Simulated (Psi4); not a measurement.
# TPSSh/def2-TZVP (core potential) run of InH3 (SMILES [InH3])

What is the vertical ionisation energy of InH3 at TPSSh/def2-TZVP (core potential)? 

The results are computed with Psi4 1.11.

2 further runs of the same task are left out: 2 set aside as unsound or not needed.

## 1. Starting point

The species is InH3 (4 atoms), meant as a singlet with charge 0. As SMILES, `[InH3]`. Geometry: relaxed at PBE0-D4/def2-TZVP.

Bond lengths: In1–H2 1.724 Å, In1–H3 1.724 Å, In1–H4 1.724 Å. Angles: H2–In1–H3 120.0°, H2–In1–H4 120.0°, H3–In1–H4 120.0°.

## 2. Energy and forces at TPSSh/def2-TZVP (core potential)

Contents of h3in.xyz:

```xyz
4
H3In
In     0.013900    -0.015100    -0.005100
H      0.415500     1.516000     0.678200
H     -1.095600    -0.107300    -1.321400
H      0.721800    -1.454000     0.628000
```

Contents of run.py:

```python
import numpy as np
from ase.calculators.psi4 import Psi4
from ase.io import read

atoms = read('h3in.xyz')
calc = Psi4(atoms=atoms, method='tpssh', basis='def2-TZVP', memory='1600MB', num_threads=1, charge=0, multiplicity=1, label='calc', reference='rks')
calc.psi4.set_options({'puream': True, 'e_convergence': 1e-09, 'd_convergence': 1e-08, 'scf_type': 'pk', 'dft_radial_points': 99, 'dft_spherical_points': 590})
atoms.calc = calc

forces = atoms.get_forces()
print(f'energy: {atoms.get_potential_energy():.6f} eV')
print('forces / eV A^-1')
print(np.round(forces, 5))
```

The run is started by

```sh
$ python run.py
```

calc.dat, shortened:

```text
[...]
    !!!  WARNING: ECP capability is in beta. Please check occupations closely.  !!!
[...]
  Running in c1 symmetry.
[...]
  Nuclear repulsion =   19.868853091102615
[...]
  Multiplicity = 1
[...]
  Nalpha       = 12
  Nbeta        = 12
[...]
    Number of basis functions: 68
[...]
   @RKS iter   1:  -191.71203130716614   -8.13528e-01   7.35919e-03 DIIS/ADIIS
[...]
   @RKS iter   9:  -191.82741108953056   -2.70290e-11   3.19109e-09 DIIS
[...]
    Orbital Energies [Eh]
    ---------------------
    Doubly Occupied:
       1A     -4.602416     2A     -3.025576     3A     -3.011257
       4A     -3.011257     5A     -0.735228     6A     -0.727260
       7A     -0.727259     8A     -0.722450     9A     -0.722449
      10A     -0.415050    11A     -0.280657    12A     -0.280653
[...]
  @RKS Final Energy:  -191.82741108953056
   => Energetics <=
    Nuclear Repulsion Energy =             19.8688530911026149
    One-Electron Energy =                -375.9447352421142341
    Two-Electron Energy =                 180.2816696119648441
    DFT Exchange-Correlation Energy =     -16.0331985504837640
    Empirical Dispersion Energy =           0.0000000000000000
    VV10 Nonlocal Energy =                  0.0000000000000000
    Total Energy =                       -191.8274110895305569
[...]
 Multipole Moments:
 ------------------------------------------------------------------------------------
     Multipole            Electronic (a.u.)      Nuclear  (a.u.)        Total (a.u.)
 ------------------------------------------------------------------------------------
 L = 1.  Multiply by 2.5417464519 to convert [e a0] to [Debye]
 Dipole X            :         -0.0000208            0.0000000           -0.0000208
 Dipole Y            :         -0.0000080           -0.0000000           -0.0000080
 Dipole Z            :         -0.0002240            0.0001502           -0.0000738
 Magnitude           :                                                    0.0000771
[...]
  -Total Gradient:
     Atom            X                  Y                   Z
    ------   -----------------  -----------------  -----------------
       1       -0.000009495430    -0.000004855139    -0.000014528266
       2       -0.000143082219    -0.000542106526    -0.000242065535
       3        0.000406331924     0.000033193936     0.000482901420
       4       -0.000253447571     0.000514470699    -0.000225851106
[...]
```

On the terminal:

```text
energy: -5219.889733 eV
forces / eV A^-1
[[ 0.00049  0.00025  0.00075]
 [ 0.00736  0.02788  0.01245]
 [-0.02089 -0.00171 -0.02483]
 [ 0.01303 -0.02646  0.01161]]
```

It took 22 s on 1 thread of AMD EPYC 7R43 (Zen 3), shared host; peak memory 0.76 GiB.

## 3. The doublet cation: the energy at UTPSSh/def2-TZVP (core potential)

h3in.xyz is that of step 2.

Contents of job.py:

```python
import psi4

psi4.set_memory('1600 MB')
psi4.set_num_threads(1)
psi4.set_output_file('run.log', False)

with open('h3in.xyz') as f:
    atoms = ''.join(f.readlines()[2:])
geom = psi4.geometry('1 2\n' + atoms + 'symmetry c1\nno_reorient\nno_com')

psi4.set_options({
    'basis': 'def2-TZVP',
    'reference': 'uks',
    'puream': True,
    'e_convergence': 1e-09,
    'd_convergence': 1e-08,
    'scf_type': 'pk',
    'dft_radial_points': 99,
    'dft_spherical_points': 590,
    'maxiter': 200,
})

energy_value, wavefunction = psi4.energy("tpssh", molecule=geom, return_wfn=True)
psi4.oeprop(wavefunction, "WIBERG_LOWDIN_INDICES", "QUADRUPOLE", "MULLIKEN_CHARGES")
print('E =', round(energy_value, 9))
```

The run is started by

```sh
$ python job.py
```

run.log, shortened:

```text
[...]
    !!!  WARNING: ECP capability is in beta. Please check occupations closely.  !!!
[...]
  Running in c1 symmetry.
[...]
  Nuclear repulsion =   19.868853091102615
[...]
  Multiplicity = 2
[...]
  Nalpha       = 12
  Nbeta        = 11
[...]
    Number of basis functions: 68
[...]
   @UKS iter   1:  -191.36771879684048   -4.82625e-01   6.35446e-03 ADIIS/DIIS
[...]
   @UKS iter  28:  -191.44324312055448   -1.72236e-11   4.51307e-09 DIIS
[...]
   @S^2 Observed:                7.615341270E-01
[...]
  @UKS Final Energy:  -191.44324312055448
   => Energetics <=
    Nuclear Repulsion Energy =             19.8688530911026149
    One-Electron Energy =                -369.2616877154248414
    Two-Electron Energy =                 173.7372912947454893
    DFT Exchange-Correlation Energy =     -15.7876997909777419
    Empirical Dispersion Energy =           0.0000000000000000
    VV10 Nonlocal Energy =                  0.0000000000000000
    Total Energy =                       -191.4432431205544844
[...]
 Multipole Moments:
 ------------------------------------------------------------------------------------
     Multipole            Electronic (a.u.)      Nuclear  (a.u.)        Total (a.u.)
 ------------------------------------------------------------------------------------
 L = 1.  Multiply by 2.5417464519 to convert [e a0] to [Debye]
 Dipole X            :         -0.9716844            0.6304126           -0.3412718
 Dipole Y            :          0.6257953           -0.6848367           -0.0590415
 Dipole Z            :         -0.2145880           -0.2311135           -0.4457015
 Magnitude           :                                                    0.5644485
 L = 2.  Multiply by 1.3450342976 to convert [e a0^2] to [Debye ang]
 Quadrupole XX       :        -20.6388276            6.7779962          -13.8608313
 Quadrupole XY       :          1.3727459           -1.0943493            0.2783967
[...]
  Mulliken Charges: (a.u.)
   Center  Symbol    Alpha    Beta     Spin     Total
       1    IN    10.28151 10.09779  0.18372  0.62070
       2     H     0.52246  0.39458  0.12788  0.08296
       3     H     0.67358  0.11302  0.56056  0.21340
       4     H     0.52245  0.39461  0.12784  0.08295
   Total alpha = 12.00000, Total beta = 11.00000, Total charge =  1.00000
  Wiberg Bond Indices using Orthogonal Lowdin Orbitals:
  Total Bond Index:
  Irrep: 1 Size: 4 x 4
[...]
```

Standard output:

```text
E = -191.443243121
```

Wall time 84 s (1 thread of AMD EPYC 7R43 (Zen 3), shared host); peak memory 0.76 GiB.

## 4. Outcome

At TPSSh/def2-TZVP (core potential):

| quantity | value |
| --- | --- |
| singlet InH3: total energy | -191.82741 Eh |
| singlet InH3: dipole moment | 0.00 D |
| singlet InH3: HOMO energy | -7.64 eV |
| singlet InH3: LUMO energy | -2.17 eV |
| singlet InH3: HOMO–LUMO gap | 5.47 eV |
| singlet InH3: largest force on an atom | 0.032 eV/Å |
| doublet cation: total energy | -191.44324 Eh |
| doublet cation: HOMO energy (highest over α and β) | -13.91 eV |
| doublet cation: LUMO energy (lowest over α and β) | -13.21 eV |
| doublet cation: ⟨S²⟩ | 0.762 |
| vertical ionisation energy (to the doublet cation) | 10.454 eV |

What this shows: The vertical ionisation energy comes to 10.45 eV (1009 kJ/mol). −ε(HOMO) before ionisation, 7.64 eV, is 2.82 eV below this ionisation energy.
